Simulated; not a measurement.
# Iron, beta-Sn type under BLYP: from relaxation to bulk modulus, part 3 of 3

The plan for iron in the beta-Sn type structure: relax it, solve it on a dense k-mesh, then scale the cell to 7 volumes from 88 to 112 % of the relaxed one and try a fit of the equation of state. The start is ferromagnetic. The k-meshes are 14×14×10 for the relaxation; 24×24×22 for the dense run; 17×17×15 for the volumes.

DFT, BLYP, plane waves (420 eV) with PAW, scalar-relativistic.

## 11. Fitting the volumes

The cell was scaled evenly, with its shape and the fractional positions fixed.

```
V (Å³/atom)  E − E₀ (meV/atom)  P from the stress (GPa)  P from the fit (GPa)  largest moment (μB)
     10.976               96.7                    22.64                 22.85                 2.25
     11.474               40.0                    13.53                 13.80                 2.38
     11.973                9.4                     6.06                  6.23                 2.49
     12.472                0.0                    -0.14                 -0.11                 2.57
     12.971                8.7                    -5.47                 -5.43                 2.62
     13.470               33.1                    -9.90                 -9.90                 2.66
     13.969               69.7                   -13.28                -13.65                 2.71
```

A third-order Birch-Murnaghan fit gives V₀ = 12.463 Å³/atom, B₀ = 145 GPa and B₀′ = 3.4; it misses no point by more than 0.15 meV/atom.

## 12. Outcome

This closing draws on all 3 parts.

| quantity | value |
| --- | --- |
| space group (spins left aside) | C2/c (No. 15) |
| conventional cell | a = 2.487 Å, b = 8.660 Å, c = 2.620 Å, β = 117.88° |
| volume | 12.472 Å³/atom |
| shortest distance | 2.487 Å |
| gap on the mesh | none (levels filled in part) |
| magnetic state | ferromagnetic, up to 2.57 μB per atom |
| relative to bcc, ferromagnetic | +96 meV/atom |
| V₀, B₀, B₀′ | 12.463 Å³/atom, 145 GPa, 3.4 |

**Reading.** The relaxation enlarged the cell by 0.9 % in volume. The cell has left its prototype: it ends as C2/c. What follows belongs to that structure, not to the type named at the start. The mesh has less symmetry than the lattice, which may have let the distortion in. Against the reference form of iron (bcc, ferromagnetic, computed apart with the same settings) it stands 96 meV/atom higher. It ends ferromagnetic, with up to 2.57 μB per atom. No gap shows: it is a metal or semimetal at this level. The fitted modulus is 145 GPa; letting shape and positions relax at each volume could only lower it.

Timing: 9 timed runs behind this (inputs of 2 atoms) took 59 s to 8.6 min of wall time each (median 77 s), on 2 threads (processor not recorded). Among them: BLYP equation of state (7 runs), 59 to 79 s each; BLYP relaxation, 8.6 min. The times give a sense of scale, and aren't a controlled comparison. The program was a development build.
